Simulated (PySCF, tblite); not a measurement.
# C6H12O2: Lewis adducts, NMR shifts, part 2 of 4

tblite 0.8.0 and PySCF 2.14.0. Atoms count from 0. The steps go on from the part before.

### 7 Harmonic vibrations with GFN2-xTB

The job: settings as JSON, then the geometry in Å.

```
{"job": {"kind": "ir", "xc": "GFN2-xTB", "basis": "xTB"}, "charge": -1, "multiplicity": 1}
C     -1.858076    -0.263952    -0.681311
C     -0.554010    -0.090616     0.113348
C     -0.648807     1.143004     1.011171
C     -0.335496    -1.327447     0.986278
C      0.620266     0.097932    -0.851515
C      2.051450     0.099735    -0.172799
O      2.239207     0.900015     0.811814
O      2.966145     0.389315    -1.327192
H     -2.713331    -0.330243    -0.006472
H     -2.013530     0.582865    -1.348755
H     -1.824639    -1.170936    -1.284569
H     -1.319102     0.973946     1.854925
H      0.365849     1.349158     1.362447
H     -1.006927     2.003560     0.446871
H     -0.164818    -2.208899     0.369347
H      0.537278    -1.167773     1.611359
H     -1.202355    -1.509711     1.624868
H      0.621030    -0.690187    -1.610519
H      0.507160     1.058400    -1.362178
H      3.325399     1.250662    -1.087783
H      2.300074    -0.993502     0.032394
```

What it wrote:

```text
mode    cm-1     km/mol
  1      47.0      5.62
  2     134.0      0.98
  3     188.4     15.22
  4     214.8     84.69
  5     218.7      8.66
  6     266.1      2.00
  7     288.9      4.99
  8     305.9      2.20
  9     315.0     17.35
 10     327.3      0.31
 11     398.5      1.19
 12     416.5      0.36
 13     461.1      5.79
 14     522.3      5.51
 15     551.9     20.54
 16     776.8    344.74
 17     806.5     43.08
 18     859.9     28.93
 19     945.4     27.48
 20     958.2      9.08
 21     966.1      8.72
 22     971.8      8.40
 23     980.8     14.92
 24    1039.1      0.95
 25    1051.8     17.86
 26    1101.5     14.32
 27    1126.6     29.15
 28    1209.0     39.86
 29    1278.1      5.75
 30    1285.9     28.84
 31    1290.2     32.06
 32    1310.7     63.81
 33    1331.2    122.80
 34    1376.3    122.46
 35    1389.9      3.68
 36    1402.1    105.94
 37    1419.7    160.28
 38    1484.9      7.69
 39    1486.2      3.23
 40    1495.7      7.65
 41    1507.2      4.31
 42    1511.3      0.97
 43    1513.3      0.64
 44    1521.2      1.58
 45    2347.5    448.87
 46    2926.9    107.24
 47    2939.5     92.08
 48    2949.1     60.35
 49    2965.2     27.04
 50    2972.6     34.91
 51    2981.4    242.74
 52    2994.6     11.42
 53    3001.7     80.69
 54    3006.4    129.22
 55    3010.0     76.34
 56    3064.8     13.80
 57    3561.8      6.10
ZPE 471.179  H(298)-E 499.997  G(298)-E 382.580 kJ/mol  S 393.82 J/(mol K)
```

The strongest bands and the atoms that carry them (share of the mass-weighted mode):

```
cm⁻¹  km/mol                                  atoms
 777   344.7                       C5 58 %, O7 22 %
1331   122.8             H20 43 %, O6 22 %, C5 18 %
1376   122.5  H12 23 %, H20 19 %, H11 15 %, C2 12 %
1420   160.3            C5 19 %, H12 14 %, H20 10 %
2348   448.9                               H20 95 %
2927   107.2                     H17 78 %, H18 13 %
2981   242.7                      H11 57 %, H8 20 %
3006   129.2                               H14 78 %
```

### 8 Geometry optimisation at PBE0-D3(BJ)/ma-def2-SVP

This step treats C₆H₁₃O₂−, `CC(C)(C)C[C@H]([O-])O`.

Settings changed since step 7:

```diff
@@ -1,2 +1,2 @@
-{"job": {"kind": "ir", "xc": "GFN2-xTB", "basis": "xTB"}, "charge": -1, "multiplicity": 1}
+{"job": {"xc": "PBE0", "basis": "ma-def2-SVP", "d3": "d3bj", "grid": 1, "kind": "geom"}, "charge": -1, "multiplicity": 1}
 C     -1.858076    -0.263952    -0.681311
```

What it wrote:

```text
step   0  E = -386.23560285  max force = 0.022420
step   1  E = -386.23915667  max force = 0.003331
step   2  E = -386.23924050  max force = 0.000966
step   3  E = -386.23927050  max force = 0.000695
step   4  E = -386.23927934  max force = 0.000233
optimisation converged
```

Run time: 98 s. Hardware: 1 thread of Arm Neoverse V1, shared host; peak memory 0.94 GiB.

The steps of the relaxation:

```
step  energy from step 0 (eV)  largest force component (eV/Å)
   0                   0.0000                          1.1529
   1                  -0.0967                          0.1713
   2                  -0.0990                          0.0497
   3                  -0.0998                          0.0357
   4                  -0.1000                          0.0120
```

Distances of close pairs at the start and the end, largest changes first:

```
  bond  before (Å)  after (Å)  change (Å)
 C4–C5       1.584      1.551      -0.033
 C5–O6       1.283      1.308      +0.025
 C5–O7       1.501      1.483      -0.018
C2–H11       1.091      1.106      +0.015
C3–H15       1.085      1.100      +0.015
C2–H13       1.090      1.104      +0.014
 C0–H8       1.091      1.105      +0.014
C3–H14       1.089      1.103      +0.014
```

The next job starts from the end point, and lists it.

```
                         at the end point                value
  point group (found at 0.08 Å tolerance)                   C1
rotational constants (GHz, main isotopes)  3.296, 1.267, 1.171
```

### 9 Single point (C₆H₁₃O₂−): wB97X-D3(BJ)/ma-def2-SVP

Geometry: PBE0-D3(BJ)/ma-def2-SVP.

The job: settings as JSON, then the geometry in Å.

```
{"job": {"kind": "sp", "xc": "wB97X", "basis": "ma-def2-SVP", "d3": "d3bj", "grid": 2}, "charge": -1, "multiplicity": 1}
C     -1.833959    -0.260551    -0.700820
C     -0.551088    -0.060542     0.112046
C     -0.701614     1.176019     1.003932
C     -0.327967    -1.288415     1.000413
C      0.634654     0.137196    -0.851059
C      2.045764     0.036916    -0.214927
O      2.278613     0.825664     0.802147
O      2.981160     0.304610    -1.334172
H     -2.716486    -0.342743    -0.040128
H     -2.002152     0.588771    -1.384465
H     -1.780743    -1.177454    -1.312866
H     -1.477487     1.018940     1.776119
H      0.276565     1.388328     1.467233
H     -0.992183     2.053910     0.401199
H     -0.158279    -2.195371     0.395465
H      0.552989    -1.134127     1.641119
H     -1.206514    -1.468147     1.646076
H      0.570354    -0.607254    -1.668198
H      0.555653     1.134908    -1.320790
H      3.499675     1.003702    -0.916005
H      2.222835    -1.064752    -0.002169
```

What it wrote:

```text
coarse grid: 16752 points
cycle   1  E = -386.5469713730  dE =  9.843e-01  |g| = 1.020e+00  |ddm| = 7.309e+00
cycle   2  E = -386.4467991855  dE =  1.002e-01  |g| = 1.302e+00  |ddm| = 1.592e+02
cycle   3  E = -386.7703399416  dE = -3.235e-01  |g| = 1.429e-01  |ddm| = 1.455e+02
cycle   4  E = -386.7736234089  dE = -3.283e-03  |g| = 7.160e-02  |ddm| = 2.048e+00
cycle   5  E = -386.7746453562  dE = -1.022e-03  |g| = 1.332e-02  |ddm| = 2.701e+00
cycle   6  E = -386.7746913584  dE = -4.600e-05  |g| = 3.547e-03  |ddm| = 9.186e-01
cycle   7  E = -386.7746966355  dE = -5.277e-06  |g| = 8.505e-04  |ddm| = 4.182e-01
final grid: 159504 points
cycle   8  E = -386.8420590595  dE = -3.946e-05  |g| = 6.743e-03  |ddm| = 1.396e-01
cycle   9  E = -386.8420585548  dE =  5.047e-07  |g| = 7.392e-03  |ddm| = 3.254e-02
cycle  10  E = -386.8420684688  dE = -9.914e-06  |g| = 3.959e-04  |ddm| = 5.504e-02
cycle  11  E = -386.8420685156  dE = -4.679e-08  |g| = 3.037e-04  |ddm| = 1.987e-02
cycle  12  E = -386.8420685382  dE = -2.256e-08  |g| = 8.185e-05  |ddm| = 1.125e-02
cycle  13  E = -386.8420685401  dE = -1.948e-09  |g| = 2.479e-05  |ddm| = 3.965e-03
converged SCF energy = -386.8420685401
```

Run time: 17 s. Hardware: 1 thread of Arm Neoverse V1, shared host; peak memory 1 GiB.

### 10 Single point (C₆H₁₃O₂−): wB97X-D3(BJ)/ma-def2-SVP in dichloromethane

Geometry: PBE0-D3(BJ)/ma-def2-SVP.

Settings changed since step 9:

```diff
@@ -1,2 +1,2 @@
-{"job": {"kind": "sp", "xc": "wB97X", "basis": "ma-def2-SVP", "d3": "d3bj", "grid": 2}, "charge": -1, "multiplicity": 1}
+{"job": {"kind": "sp", "xc": "wB97X", "basis": "ma-def2-SVP", "d3": "d3bj", "grid": 2, "solvent": "dichloromethane"}, "charge": -1, "multiplicity": 1}
 C     -1.833959    -0.260551    -0.700820
```

What it wrote:

```text
final grid: 159504 points
cycle   1  E = -386.9277625026  dE = -3.330e-03  |g| = 3.479e-02  |ddm| = 4.197e+00
cycle   2  E = -386.9280382321  dE = -2.757e-04  |g| = 3.095e-02  |ddm| = 5.466e-01
cycle   3  E = -386.9282311438  dE = -1.929e-04  |g| = 6.652e-03  |ddm| = 2.537e-01
cycle   4  E = -386.9282514957  dE = -2.035e-05  |g| = 3.469e-03  |ddm| = 1.432e-01
cycle   5  E = -386.9282555364  dE = -4.041e-06  |g| = 7.064e-04  |ddm| = 4.779e-02
cycle   6  E = -386.9282557526  dE = -2.162e-07  |g| = 3.053e-04  |ddm| = 7.770e-03
cycle   7  E = -386.9282557957  dE = -4.312e-08  |g| = 1.149e-04  |ddm| = 2.086e-03
cycle   8  E = -386.9282558062  dE = -1.050e-08  |g| = 2.537e-05  |ddm| = 1.552e-03
cycle   9  E = -386.9282558071  dE = -8.478e-10  |g| = 1.048e-05  |ddm| = 8.037e-04
converged SCF energy = -386.9282558071
```

Run time: 18 s. Hardware: 1 thread of Arm Neoverse V1, shared host; peak memory 1.2 GiB.

### 11 Single point (C6H12O2): wB97X-D3(BJ)/ma-def2-SVP in dichloromethane

Geometry: PBE0-D3(BJ)/ma-def2-SVP.

The job: settings as JSON, then the geometry in Å.

```
{"job": {"kind": "sp", "xc": "wB97X", "basis": "ma-def2-SVP", "d3": "d3bj", "grid": 2, "solvent": "dichloromethane"}, "charge": 0, "multiplicity": 1}
C     -1.854475    -0.272797    -0.625547
C     -0.517259    -0.037205     0.081595
C     -0.689838     1.052689     1.141925
C     -0.052880    -1.337925     0.742214
C      0.504220     0.404349    -0.995275
C      1.912457     0.525014    -0.483530
O      2.313756     1.375748     0.271219
O      2.717735    -0.444048    -0.949298
H     -2.631721    -0.553768     0.102175
H     -2.196307     0.635834    -1.145943
H     -1.780451    -1.082488    -1.368702
H     -1.424205     0.733587     1.898057
H      0.257285     1.278867     1.651319
H     -1.055587     1.988629     0.690820
H      0.106331    -2.133994    -0.002059
H      0.889485    -1.198375     1.294866
H     -0.805762    -1.693632     1.462411
H      0.488650    -0.309536    -1.830856
H      0.212132     1.393508    -1.380854
H      3.594365    -0.293592    -0.563695
```

What it wrote:

```text
final grid: 154128 points
cycle   1  E = -386.2505637460  dE = -7.017e-04  |g| = 2.343e-02  |ddm| = 3.360e-01
cycle   2  E = -386.2505811911  dE = -1.745e-05  |g| = 2.524e-02  |ddm| = 7.981e-02
cycle   3  E = -386.2506969052  dE = -1.157e-04  |g| = 3.614e-03  |ddm| = 2.872e-02
cycle   4  E = -386.2507016042  dE = -4.699e-06  |g| = 1.479e-03  |ddm| = 1.572e-02
cycle   5  E = -386.2507022983  dE = -6.942e-07  |g| = 4.602e-04  |ddm| = 5.055e-03
cycle   6  E = -386.2507023613  dE = -6.292e-08  |g| = 1.179e-04  |ddm| = 1.388e-03
cycle   7  E = -386.2507023683  dE = -7.002e-09  |g| = 4.875e-05  |ddm| = 7.364e-04
converged SCF energy = -386.2507023683
```

Run time: 16 s. Hardware: 1 thread of Arm Neoverse V1, shared host; peak memory 1.2 GiB.

### 12 Geometry optimisation with GFN2-xTB

This step treats C7H15O2−, `CC(C)(C)C[C@@](C)([O-])O`.

The job: settings as JSON, then the geometry in Å.

```
{"job": {"kind": "relax", "xc": "GFN2-xTB", "basis": "xTB"}, "charge": -1, "multiplicity": 1}
C     -1.838200    -0.278900    -0.630800
C     -0.528000    -0.028600     0.058600
C     -0.672400     1.045100     1.145100
C     -0.055400    -1.323300     0.721600
C      0.501000     0.400500    -0.983900
C      1.901500     0.523300    -0.492300
O      2.314200     1.381600     0.260200
O      2.729200    -0.435000    -0.944300
H     -2.622700    -0.560600     0.100900
H     -2.205700     0.633200    -1.140600
H     -1.787400    -1.086500    -1.375600
H     -1.432700     0.726900     1.897900
H      0.246100     1.281200     1.667900
H     -1.048200     1.986700     0.681900
H      0.098900    -2.117100    -0.001600
H      0.883100    -1.196500     1.315900
H     -0.804600    -1.687500     1.465400
H      0.485100    -0.321000    -1.834300
H      0.210000     1.399400    -1.372500
H      3.603700    -0.290700    -0.554800
C      2.582800     1.514300    -1.446100
H      3.667600     1.261400    -1.555400
H      2.126800     1.457300    -2.433500
H      2.483200     2.529700    -1.079500
```

What it wrote:

```text
step      E/eV     max force
  0    -836.45018   19.637
  1    -840.08997    6.565
  2    -841.42727    3.301
  3    -841.89873    2.303
  4    -842.16858    1.363
  5    -842.31237    1.411
  6    -842.43949    0.707
  7    -842.47495    0.502
  8    -842.50196    0.487
  9    -842.51710    0.384
 10    -842.52779    0.277
 11    -842.53684    0.261
 12    -842.54659    0.336
 13    -842.55705    0.338
 14    -842.56760    0.247
 15    -842.57615    0.223
 16    -842.58216    0.214
 17    -842.58873    0.264
 18    -842.59773    0.283
 19    -842.60681    0.230
 20    -842.61457    0.195
 21    -842.61998    0.362
 22    -842.62361    0.464
 23    -842.63045    0.270
 24    -842.63900    0.325
 25    -842.64521    0.353
 26    -842.65191    0.310
 27    -842.65785    0.150
 28    -842.65999    0.447
 29    -842.66455    0.190
 30    -842.66687    0.117
 31    -842.67054    0.159
 32    -842.67127    0.102
 33    -842.67282    0.063
 34    -842.67339    0.055
 35    -842.67415    0.053
 36    -842.67486    0.057
 37    -842.67560    0.062
 38    -842.67633    0.062
 39    -842.67714    0.060
 40    -842.67809    0.070
 41    -842.67911    0.075
 42    -842.68005    0.067
 43    -842.68064    0.050
 44    -842.68098    0.049
 45    -842.68123    0.044
 46    -842.68152    0.053
 47    -842.68188    0.039
 48    -842.68229    0.038
 49    -842.68266    0.037
 50    -842.68297    0.037
 51    -842.68325    0.036
 52    -842.68356    0.033
 53    -842.68386    0.032
 54    -842.68413    0.032
 55    -842.68433    0.029
 56    -842.68448    0.023
 57    -842.68460    0.018
 58    -842.68468    0.018
 59    -842.68476    0.020
 60    -842.68483    0.021
 61    -842.68491    0.023
 62    -842.68501    0.023
 63    -842.68511    0.024
 64    -842.68519    0.016
 65    -842.68524    0.016
 66    -842.68527    0.013
 67    -842.68530    0.014
 68    -842.68533    0.011
 69    -842.68535    0.009
```

The steps of the relaxation: (not every step is listed)

```
step  energy from step 0 (eV)  largest force (eV/Å)
   0                   0.0000               19.6369
   1                  -3.6398                6.5649
   2                  -4.9771                3.3010
   3                  -5.4485                2.3031
   4                  -5.7184                1.3628
   5                  -5.8622                1.4111
   6                  -5.9893                0.7068
   7                  -6.0248                0.5018
   8                  -6.0518                0.4870
  13                  -6.1069                0.3380
  18                  -6.1475                0.2834
  23                  -6.1803                0.2698
  28                  -6.2098                0.4467
  33                  -6.2226                0.0628
  38                  -6.2261                0.0624
  43                  -6.2305                0.0500
  48                  -6.2321                0.0375
  53                  -6.2337                0.0315
  58                  -6.2345                0.0185
  63                  -6.2349                0.0239
  64                  -6.2350                0.0161
  65                  -6.2351                0.0157
  66                  -6.2351                0.0132
  67                  -6.2351                0.0139
  68                  -6.2351                0.0112
  69                  -6.2352                0.0095
```

Distances of close pairs at the start and the end, largest changes first:

```
   bond  before (Å)  after (Å)  change (Å)
  C5–O7       1.345      1.509      +0.164
  C4–C5       1.489      1.589      +0.100
  C5–O6       1.214      1.288      +0.074
 C5–C20       1.535      1.574      +0.039
  C0–C1       1.502      1.536      +0.034
 C3–H15       1.118      1.086      -0.032
C20–H21       1.119      1.088      -0.031
 C2–H11       1.116      1.091      -0.025
```

The end geometry stands in the next job.

### 13 Harmonic vibrations with GFN2-xTB

The job: settings as JSON, then the geometry in Å.

```
{"job": {"kind": "ir", "xc": "GFN2-xTB", "basis": "xTB"}, "charge": -1, "multiplicity": 1}
C     -1.868159    -0.311483    -0.594327
C     -0.506537    -0.004227     0.046022
C     -0.663994     1.079756     1.112436
C      0.043573    -1.267547     0.704143
C      0.468909     0.498097    -1.023316
C      1.980584     0.649814    -0.556662
O      2.205535     0.920123     0.682384
O      2.598575    -0.669395    -0.948354
H     -2.585891    -0.624917     0.165400
H     -2.265932     0.570404    -1.095936
H     -1.776614    -1.110361    -1.329491
H     -1.246567     0.719980     1.961738
H      0.345375     1.343194     1.431809
H     -1.153171     1.962969     0.701420
H      0.240909    -2.033237    -0.043677
H      0.978884    -1.003374     1.189326
H     -0.654611    -1.661883     1.445805
H      0.477891    -0.190743    -1.871135
H      0.121056     1.473179    -1.377370
H      3.112593    -0.899856    -0.168094
C      2.628136     1.663969    -1.570629
H      3.701824     1.696117    -1.394857
H      2.440297     1.357629    -2.598675
H      2.215346     2.656653    -1.397691
```

What it wrote:

```text
mode    cm-1     km/mol
  1      56.6      3.72
  2     104.3      0.32
  3     189.5     16.23
  4     208.0     33.63
  5     210.6      0.64
  6     221.6     50.90
  7     274.3     10.09
  8     277.3      2.65
  9     295.7      3.70
 10     297.3      7.27
 11     314.6      1.10
 12     358.2      9.47
 13     394.8      2.58
 14     407.2      3.97
 15     420.4      4.05
 16     458.2      1.64
 17     501.5      2.77
 18     595.3     26.89
 19     705.3    173.74
 20     781.6     26.95
 21     824.9     22.14
 22     874.2     58.34
 23     919.7     59.81
 24     955.9      0.25
 25     959.2      1.98
 26     973.2      4.14
 27     979.5      4.61
 28    1006.8     59.35
 29    1041.6      3.36
 30    1046.3    173.84
 31    1058.9     23.49
 32    1105.5     25.18
 33    1153.4     42.54
 34    1214.9     23.11
 35    1279.9     21.83
 36    1293.9     36.48
 37    1310.6     21.98
 38    1340.5      1.52
 39    1358.7    282.02
 40    1378.8     22.68
 41    1393.0     47.24
 42    1415.0     70.04
 43    1474.4      2.33
 44    1485.3      4.36
 45    1492.4      5.77
 46    1493.2      6.00
 47    1503.6      7.56
 48    1506.9      4.41
 49    1509.5      0.64
 50    1513.4      0.04
 51    1519.6      0.57
 52    2928.4     81.45
 53    2955.1     37.94
 54    2958.9     31.89
 55    2970.5     66.67
 56    2977.1    137.72
 57    2981.8    129.48
 58    2985.8    131.26
 59    2991.5      7.88
 60    2996.1     30.90
 61    2998.8    215.94
 62    3006.8     60.90
 63    3010.4     68.18
 64    3019.6     82.72
 65    3045.1      4.34
 66    3577.8      5.71
ZPE 543.454  H(298)-E 576.084  G(298)-E 451.412 kJ/mol  S 418.15 J/(mol K)
```

The strongest bands and the atoms that carry them (share of the mass-weighted mode):

```
cm⁻¹  km/mol                                  atoms
 705   173.7              C5 34 %, O7 31 %, C4 14 %
1046   173.8            C5 34 %, H21 24 %, C20 13 %
1359   282.0             C5 32 %, O6 13 %, H12 11 %
2977   137.7                      H8 46 %, H12 37 %
2982   129.5  H11 30 %, H8 23 %, H12 15 %, H13 14 %
2986   131.3                               H22 86 %
2999   215.9  H10 29 %, H13 26 %, H9 23 %, H23 10 %
3020    82.7                               H14 90 %
```

### 14 Relaxing the molecule at PBE0-D3(BJ)/ma-def2-SVP

This step treats C₇H₁₅O₂−, `CC(C)(C)C[C@@](C)([O-])O`.

Settings changed since step 13:

```diff
@@ -1,2 +1,2 @@
-{"job": {"kind": "ir", "xc": "GFN2-xTB", "basis": "xTB"}, "charge": -1, "multiplicity": 1}
+{"job": {"xc": "PBE0", "basis": "ma-def2-SVP", "d3": "d3bj", "grid": 1, "kind": "geom"}, "charge": -1, "multiplicity": 1}
 C     -1.868159    -0.311483    -0.594327
```

What it wrote:

```text
step   0  E = -425.48018990  max force = 0.024755
step   1  E = -425.48401130  max force = 0.003175
step   2  E = -425.48409357  max force = 0.001355
step   3  E = -425.48410577  max force = 0.000405
optimisation converged
```

It took 2 min on 1 thread of Arm Neoverse V1, shared host; peak memory 1.2 GiB.

Relaxation path:

```
step  energy from step 0 (eV)  largest force component (eV/Å)
   0                   0.0000                          1.2730
   1                  -0.1040                          0.1633
   2                  -0.1062                          0.0697
   3                  -0.1066                          0.0208
```

Close pairs (by a distance rule), those that changed most:

```
   bond  before (Å)  after (Å)  change (Å)
  C5–O6       1.288      1.311      +0.023
 C5–C20       1.574      1.551      -0.022
  C4–C5       1.589      1.568      -0.022
C20–H22       1.089      1.105      +0.016
 C2–H11       1.091      1.106      +0.015
 C2–H13       1.090      1.105      +0.015
  C0–H8       1.091      1.105      +0.014
  C0–H9       1.090      1.104      +0.014
```

The next job starts from the end point, and lists it.

```
                         at the end point                value
  point group (found at 0.08 Å tolerance)                   C1
rotational constants (GHz, main isotopes)  2.529, 1.072, 1.054
```

(Part 2 of 4 ends here.)
